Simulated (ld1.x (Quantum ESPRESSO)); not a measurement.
# Pseudopotential generation for palladium: ultrasoft, PBE

Aim: build the potential from the settings below, then test how well it stands in for the atom: other configurations, scattering, ghost states and the plane-wave cutoff that it needs.

The numbers are computed with ld1.x (Quantum ESPRESSO) 7.5 (PBE, scalar-relativistic, spin-unpolarised reference atom).

## (1) The atom and the settings

Typed settings, in words:

* element: palladium (Pd, Z = 46)
* type: ultrasoft
* frozen core: [Ar] 3d10
* valence charge: 18
* reference configuration: 4s2 4p6 4d10 5s0 5p0
* partial waves: 4s (bound): rcut 1.25, rcutus 1.40 bohr; 5s (bound, empty): rcut 1.25, rcutus 1.40 bohr; 4p (bound): rcut 1.95, rcutus 2.15 bohr; 5p (bound, empty): rcut 1.95, rcutus 2.15 bohr; 4d (bound): rcut 1.50, rcutus 1.85 bohr; 4d channel at 0.05 Ry: rcut 1.50, rcutus 1.85 bohr
* local potential: all-electron potential smoothed inside 1.15 bohr (lloc = -2)
* core correction: Bessel-smoothed model core inside 1.40 bohr
* augmentation charge: PSQ, inside the norm-conserving radii

The outer shells as boxes (Hund's rule for the drawing; the calculation is spin-unpolarised):

```
[Ar] core
3d [↑↓][↑↓][↑↓][↑↓][↑↓]
4s [↑↓]
4p [↑↓][↑↓][↑↓]
4d [↑↓][↑↓][↑↓][↑↓][↑↓]
5s [  ]
5p [  ][  ][  ]
```

An earlier all-electron run gives the scale for the radii.

All-electron outer shells of the reference configuration (PBE, scalar-relativistic, ld1.x):

```tsv
shell	level (eV)	outermost node (bohr)	outermost maximum (bohr)
3p	-516.07	0.15	0.34
3d	-325.51	–	0.28
4s	-85.33	0.45	0.85
4p	-51.20	0.46	0.91
4d	-4.05	0.45	1.10
5s	-3.32	1.15	2.67
5p	-0.31	1.32	4.52
```

## (2) Generating the potential

Contents of Pd.in:

```
 &input
   title='Pd', zed=46., rel=1, dft='PBE', iswitch=3,
   config='[Kr] 4d10 5s0 5p0',
   nld=3, rlderiv=2.35, eminld=-8.0, emaxld=5.0, deld=0.04
 /
 &inputp
   pseudotype=3, tm=.true., lloc=-2, rcloc=1.15,
   nlcc=.true., new_core_ps=.true., rcore=1.40,
   which_augfun='PSQ', rmatch_augfun_nc=.true.,
   file_pseudopw='Pd.UPF', file_wfcaegen='ae.wfc', file_wfcncgen='nc.wfc', file_beta='beta', file_chi='chi', file_wfcusgen='us.wfc'
 /
6
4S  1  0   2.00   0.00  1.25  1.40  0.0
5S  2  0   0.00   0.00  1.25  1.40  0.0
4P  2  1   6.00   0.00  1.95  2.15  0.0
5P  3  1   0.00   0.00  1.95  2.15  0.0
4D  3  2  10.00   0.00  1.50  1.85  0.0
4D  3  2   0.00   0.05  1.50  1.85  0.0
 &test
   configts(1)='4s2 4p6 4d10 5s0 5p0'
 /
```

Started as:

```
ld1.x < Pd.in > Pd.out
```

Output in Pd.out (without the banner and most projector matrices):

```text
     Program LD1 v.7.5
     --------------------------- All-electron run ----------------------------

     Pd
     scalar relativistic calculation

     atomic number is 46.00
     dft =PBE   lsd =0 sic =0 latt =0  beta=0.20 tr2=1.0E-14
     Exchange-correlation= PBE
                           (   1   4   3   4   0   0   0)
     mesh =1235 r(mesh) =  99.12271 a.u. xmin = -7.00 dx = 0.01250
     1 Ry =  13.60569312 eV, c = 137.03599908

     n l     nl                  e(Ry)          e(Ha)          e(eV)
     1 0     1S 1( 2.00)     -1776.1962      -888.0981    -24166.3802
     2 0     2S 1( 2.00)      -259.3229      -129.6615     -3528.2678
     2 1     2P 1( 6.00)      -232.4914      -116.2457     -3163.2072
     3 0     3S 1( 2.00)       -46.7496       -23.3748      -636.0611
     3 1     3P 1( 6.00)       -37.9302       -18.9651      -516.0664
     4 0     4S 1( 2.00)        -6.2717        -3.1359       -85.3312
     4 1     4P 1( 6.00)        -3.7630        -1.8815       -51.1986
     3 2     3D 1(10.00)       -23.9242       -11.9621      -325.5048
     4 2     4D 1(10.00)        -0.2975        -0.1487        -4.0476
     5 0     5S 1( 0.00)        -0.2441        -0.1221        -3.3218
     5 1     5P 1( 0.00)        -0.0230        -0.0115        -0.3132

     final scf error:  7.7E-16 reached in  27 iterations

     Etot =  -10091.788518 Ry,   -5045.894259 Ha, -137305.777636 eV

     Ekin =   10467.765978 Ry,    5233.882989 Ha,  142421.211579 eV
     Encl =  -24386.667587 Ry,  -12193.333794 Ha, -331797.515482 eV
     Eh   =    4114.946448 Ry,    2057.473224 Ha,   55986.698584 eV
     Exc  =    -287.833356 Ry,    -143.916678 Ha,   -3916.172318 eV

     normalization and overlap integrals

     s(1S/1S) =  1.000000  <r> =   0.0319  <r2> =    0.0014  r(max) =   0.0207
     s(2S/2S) =  1.000000  <r> =   0.1383  <r2> =    0.0226  r(max) =   0.1175
     s(2P/2P) =  1.000000  <r> =   0.1206  <r2> =    0.0178  r(max) =   0.0938
     s(3S/3S) =  1.000000  <r> =   0.3793  <r2> =    0.1646  r(max) =   0.3401
     s(3P/3P) =  1.000000  <r> =   0.3787  <r2> =    0.1666  r(max) =   0.3358
     s(4S/4S) =  1.000000  <r> =   0.9469  <r2> =    1.0171  r(max) =   0.8469
     s(4P/4P) =  1.000000  <r> =   1.0444  <r2> =    1.2533  r(max) =   0.9129
     s(3D/3D) =  1.000000  <r> =   0.3576  <r2> =    0.1526  r(max) =   0.2819
     s(4D/4D) =  1.000000  <r> =   1.5904  <r2> =    3.2563  r(max) =   1.1012
     s(5S/5S) =  1.000000  <r> =   3.4552  <r2> =   14.0373  r(max) =   2.6748
     s(5P/5P) =  1.000000  <r> =   6.4137  <r2> =   52.0723  r(max) =   4.5216

     ------------------------ End of All-electron run ------------------------

     --------------------- Generating US pseudopotential ---------------------

      Generating local potential from pseudized AE potential:
      Matching radius rcloc =   1.1500
      Enforcing V''(0)=0 (lloc=-2)

      Local pseudo, rcloc= 1.158 Estimated cut-off energy=    23.72 Ry

      Computing core charge for nlcc:

       r > 1.41 : true rho core
      Core charge pseudized with two Bessel functions
      Integrated core pseudo-charge :   0.12
      Wfc-us  4S rcutus= 1.414  Estimated cut-off energy=    26.94 Ry
      Wfc-us  5S rcutus= 1.414  Estimated cut-off energy=    52.70 Ry
      Wfc-us  4P rcutus= 2.163  Estimated cut-off energy=    19.01 Ry
      Wfc-us  5P rcutus= 2.163  Estimated cut-off energy=    35.51 Ry
      Wfc-us  4D rcutus= 1.861  Estimated cut-off energy=    33.46 Ry
      Wfc-us  4D rcutus= 1.861  Estimated cut-off energy=    35.42 Ry

     Q pseudized with Bessel functions
     Expected ecutrho=     234.1333 due to l1=  0   l2=  2

     ------------------- End of pseudopotential generation -------------------

     [... the all-electron block is printed once more ...]


     Computing logarithmic derivative in   2.34580
     Computing logarithmic derivative in   2.34580
     Computing the partial wave expansion
     R is outside the sphere for l=    0 j= 0.00
     R is outside the sphere for l=    0 j= 0.00
     R is outside the sphere for l=    1 j= 0.00
     R is outside the sphere for l=    1 j= 0.00
     R is outside the sphere for l=    2 j= 0.00
     R is outside the sphere for l=    2 j= 0.00

     ---------------------- Testing the pseudopotential ----------------------

     Pd
     scalar relativistic calculation

     atomic number is 46.00   valence charge is 18.00
     dft =PBE   lsd =0 sic =0 latt =0  beta=0.20 tr2=1.0E-14
     mesh =1235 r(mesh) =  99.12271 xmin = -7.00 dx = 0.01250

     n l     nl             e AE (Ry)        e PS (Ry)    De AE-PS (Ry)
     1 0     4S   1( 2.00)       -6.27173       -6.27172       -0.00001
     2 1     4P   1( 6.00)       -3.76303       -3.76303       -0.00000
     3 2     4D   1(10.00)       -0.29749       -0.29749        0.00000
     2 0     5S   1( 0.00)       -0.24415       -0.24414       -0.00000
     3 1     5P   1( 0.00)       -0.02302       -0.02302        0.00000

     eps = 9.4E-18  iter =  6

     Etot =  -10091.788518 Ry,   -5045.894259 Ha, -137305.777636 eV
     Etotps =  -258.224727 Ry,    -129.112364 Ha,   -3513.326396 eV

     Ekin =      52.177763 Ry,      26.088881 Ha,     709.914625 eV
     Encl =    -563.785548 Ry,    -281.892774 Ha,   -7670.693148 eV
     Ehrt =     227.633358 Ry,     113.816679 Ha,    3097.109615 eV
     Ecxc =     -25.625327 Ry,     -12.812664 Ha,    -348.650339 eV
     (Ecc =      -0.067241 Ry,      -0.033621 Ha,      -0.914863 eV)
     Epseu=      51.375027 Ry,      25.687513 Ha,     698.992850 eV

     ---------------------- End of pseudopotential test ----------------------
```

It took 1.2 s on 1 thread of Neoverse-V1, shared host. (Generation and the later configuration tests together.)

Partial waves on a coarse radial grid (AE all-electron, PS pseudo):

```csv
r (bohr),5s AE,5s PS
0.108,-0.0947,-0.1408
0.215,0.1070,-0.2634
0.322,0.1411,-0.3555
0.430,0.0127,-0.4087
0.538,-0.1326,-0.4195
0.645,-0.2224,-0.3918
0.752,-0.2465,-0.3337
0.860,-0.2165,-0.2540
0.968,-0.1507,-0.1629
1.075,-0.0669,-0.0688
1.182,0.0233,0.0239
1.290,0.1130,0.1133
1.398,0.1966,0.1966
1.505,0.2711,0.2711
1.612,0.3363,0.3363
1.720,0.3928,0.3928
1.828,0.4401,0.4401
1.935,0.4788,0.4788
2.042,0.5100,0.5100
2.150,0.5347,0.5347
2.258,0.5534,0.5534
2.365,0.5667,0.5667
2.472,0.5755,0.5755
2.580,0.5804,0.5804
2.688,0.5818,0.5818
2.795,0.5803,0.5803
```

## (3) Transferability test

Contents of Pd.test.in:

```
 &input
   title='Pd', zed=46., rel=1, dft='PBE', iswitch=2,
   config='[Kr] 4d10 5s0 5p0'
 /
 &test
   file_pseudo='Pd.UPF', nconf=8,
   configts(1)='4s2 4p6 4d10 5s0 5p0',
   configts(2)='4s2 4p6 4d9 5s0 5p0',
   configts(3)='4s2 4p6 4d8 5s0 5p0',
   configts(4)='4s2 4p6 4d7 5s0 5p0',
   configts(5)='4s1 4p6 4d10 5s0 5p0',
   configts(6)='4s2 4p6 4d9 5s0 5p1',
   configts(7)='4s2 4p6 4d9 5s1 5p0',
   configts(8)='4s2 4p6 4d6 5s0 5p0'
 /
```

Started as:

```
ld1.x < Pd.test.in > Pd.test.out
```

Pd.test.out, the pseudopotential blocks, each with the warnings that came before it:

```text
     ---------------------- Testing the pseudopotential ----------------------

     Pd
     scalar relativistic calculation

     atomic number is 46.00   valence charge is 18.00
     dft =PBE   lsd =0 sic =0 latt =0  beta=0.20 tr2=1.0E-14
     mesh =1235 r(mesh) =  99.12271 xmin = -7.00 dx = 0.01250

     n l     nl             e AE (Ry)        e PS (Ry)    De AE-PS (Ry)
     1 0     4S   1( 2.00)       -6.27173       -6.27172       -0.00001
     2 1     4P   1( 6.00)       -3.76303       -3.76303       -0.00000
     3 2     4D   1(10.00)       -0.29749       -0.29749        0.00000
     2 0     5S   1( 0.00)       -0.24415       -0.24414       -0.00000
     3 1     5P   1( 0.00)       -0.02302       -0.02302        0.00000

     eps = 9.6E-18  iter =  6

     Etot =  -10091.788518 Ry,   -5045.894259 Ha, -137305.777636 eV
     Etotps =  -258.224727 Ry,    -129.112364 Ha,   -3513.326396 eV

     Ekin =      52.177763 Ry,      26.088881 Ha,     709.914625 eV
     Encl =    -563.785548 Ry,    -281.892774 Ha,   -7670.693148 eV
     Ehrt =     227.633358 Ry,     113.816679 Ha,    3097.109615 eV
     Ecxc =     -25.625327 Ry,     -12.812664 Ha,    -348.650339 eV
     (Ecc =      -0.067241 Ry,      -0.033621 Ha,      -0.914863 eV)
     Epseu=      51.375027 Ry,      25.687513 Ha,     698.992850 eV

     ---------------------- End of pseudopotential test ----------------------

     ---------------------- Testing the pseudopotential ----------------------

     Pd
     [...]
     n l     nl             e AE (Ry)        e PS (Ry)    De AE-PS (Ry)
     1 0     4S   1( 2.00)       -7.10592       -7.11334        0.00742  !
     2 1     4P   1( 6.00)       -4.59111       -4.59672        0.00562  !
     3 2     4D   1( 9.00)       -1.07411       -1.07822        0.00411
     2 0     5S   1( 0.00)       -0.81158       -0.81045       -0.00113
     3 1     5P   1( 0.00)       -0.45944       -0.46044        0.00100

     eps = 5.4E-16  iter = 12

     Etot =  -10091.118567 Ry,   -5045.559283 Ha, -137296.662487 eV
     Etotps =  -257.553412 Ry,    -128.776706 Ha,   -3504.192690 eV
     dEtot_ae =       0.669951 Ry
     dEtot_ps =       0.671315 Ry,   Delta E=      -0.001364 Ry

     [...]
     ---------------------- End of pseudopotential test ----------------------

     Warning: n=2, l=1 expected 0 nodes, found 1
     ---------------------- Testing the pseudopotential ----------------------

     Pd
     [...]
     n l     nl             e AE (Ry)        e PS (Ry)    De AE-PS (Ry)
     1 0     4S   1( 2.00)       -8.12019       -8.16310        0.04291  !
     2 1     4P   1( 6.00)       -5.59285       -5.62999        0.03713  !
     3 2     4D   1( 8.00)       -2.00839       -2.03305        0.02466  !
     2 0     5S   1( 0.00)       -1.48819       -1.48823        0.00005
     3 1     5P   1( 0.00)       -1.03472       -1.03671        0.00199

     eps = 8.0E-15  iter = 22

     Etot =  -10089.588436 Ry,   -5044.794218 Ha, -137275.843995 eV
     Etotps =  -256.011172 Ry,    -128.005586 Ha,   -3483.209436 eV
     dEtot_ae =       2.200082 Ry
     dEtot_ps =       2.213556 Ry,   Delta E=      -0.013474 Ry

     [...]
     ---------------------- End of pseudopotential test ----------------------
```

5 tests gave no usable energy difference (4s2 4p6 4d7 5s0 5p0; 4s1 4p6 4d10 5s0 5p0; 4s2 4p6 4d9 5s0 5p1; 4s2 4p6 4d9 5s1 5p0; others); the test run stopped with "negative rho".

Excitation and ionisation energies from 4s2 4p6 4d10 5s0 5p0, with the error of the potential. A star marks tests that logged a warning.

| valence configuration | charge | ΔE all-electron (eV) | error AE − PS (meV) |
| --- | --- | --- | --- |
| 4s2 4p6 4d9 5s0 5p0 | +1 | 9.115 | -19 |
| 4s2 4p6 4d8 5s0 5p0 * | +2 | 29.934 | -183 |

## (4) Does it scatter like the atom?

Taken from the files of the generation run. The phase is arctan(r·u′/u) with u = r·R, unwrapped, with energies in Ry. A pole is an energy at which the radial function vanishes at the test radius. The pseudo phase is shifted by a multiple of π to meet the all-electron one at the reference energy. Levels narrower than the energy grid can be missing from the poles. Left out: p, where the overlap operator is not positive , so their phases aren't trusted. The last column is the largest difference on the grid between −1 and +1 Ry.

| channel | radius (bohr) | reference (Ry) | poles AE | poles PS | window around the reference with phases within 0.05 rad (Ry) | largest difference near zero (rad) |
| --- | --- | --- | --- | --- | --- | --- |
| s | 2.35 | -0.24 | -6.24, 3.39 | -6.24, 3.28 | the whole range | 0.002 |
| d | 2.35 | -0.30 | 0.19 | 0.19 | the whole range | 0.000 |

Phases (rad) along the scan:

```csv
E (Ry),s AE,s PS,d AE,d PS
-8.00,1.405,1.405,1.422,1.422
-7.52,1.397,1.397,1.417,1.417
-7.04,1.385,1.385,1.412,1.412
-6.56,1.351,1.351,1.406,1.406
-6.08,-1.708,-1.708,1.400,1.400
-5.60,-1.750,-1.751,1.393,1.393
-5.12,-1.767,-1.768,1.385,1.385
-4.64,-1.782,-1.783,1.375,1.375
-4.16,-1.799,-1.799,1.364,1.364
-3.68,-1.818,-1.818,1.351,1.351
-3.20,-1.842,-1.842,1.334,1.334
-2.72,-1.872,-1.873,1.312,1.312
-2.24,-1.913,-1.914,1.281,1.281
-1.76,-1.973,-1.973,1.233,1.233
-1.28,-2.068,-2.068,1.141,1.141
-0.80,-2.238,-2.238,0.848,0.848
-0.32,-2.601,-2.601,-0.923,-0.923
0.16,-3.344,-3.345,-1.558,-1.558
0.64,-4.024,-4.026,-1.710,-1.710
1.12,-4.339,-4.342,-1.802,-1.803
1.60,-4.493,-4.496,-1.894,-1.895
2.08,-4.582,-4.586,-2.019,-2.021
2.56,-4.642,-4.647,-2.236,-2.240
3.04,-4.686,-4.692,-2.703,-2.717
3.52,-4.721,-4.731,-3.522,-3.544
4.00,-4.752,-4.765,-4.089,-4.103
4.48,-4.781,-4.801,-4.343,-4.351
4.96,-4.810,-4.841,-4.473,-4.479
```

## (5) Plane-wave convergence, by spherical Bessel functions

This step uses the generator's waves and projectors in a separate script. Basis: spherical Bessel functions vanishing at 20 bohr, q² up to the cutoff; potential fixed at the reference.

No cutoffs are read. The overlap operator is not positive in p (lowest eigenvalue -0.567), so the test is not defined there. The ghost test is not conclusive.

## (6) Outcome

```
                                                quantity                                                                              value
                                                 cutoffs                                                                     not determined
                                            bound ghosts                                                                     not determined
                            largest test error (AE − PS)  -183 meV, for 4s2 4p6 4d8 5s0 5p0 (this test logged a warning) (5 tests unsolved)
largest phase difference near zero energy, channels read                                                                          0.002 rad
         lowest eigenvalue of the overlap (Bessel basis)                                                                         -0.567 (p)
               density cutoff estimated by the generator                                                                             234 Ry
```

**Reading.** The overlap operator is not positive definite in p, so a plane-wave run would break down once the basis is large enough. By total energies transferability is poor: the largest error is 183 meV on 29.9 eV, for 4s2 4p6 4d8 5s0 5p0. The test run broke off, so later configurations gave nothing; the verdict rests on few tests. No cutoffs are read. Ghosts could not be judged. Near zero energy the phases of the channels with partial waves that could be evaluated agree within 0.002 rad. These are tests on the free atom; a crystal test is still owed.
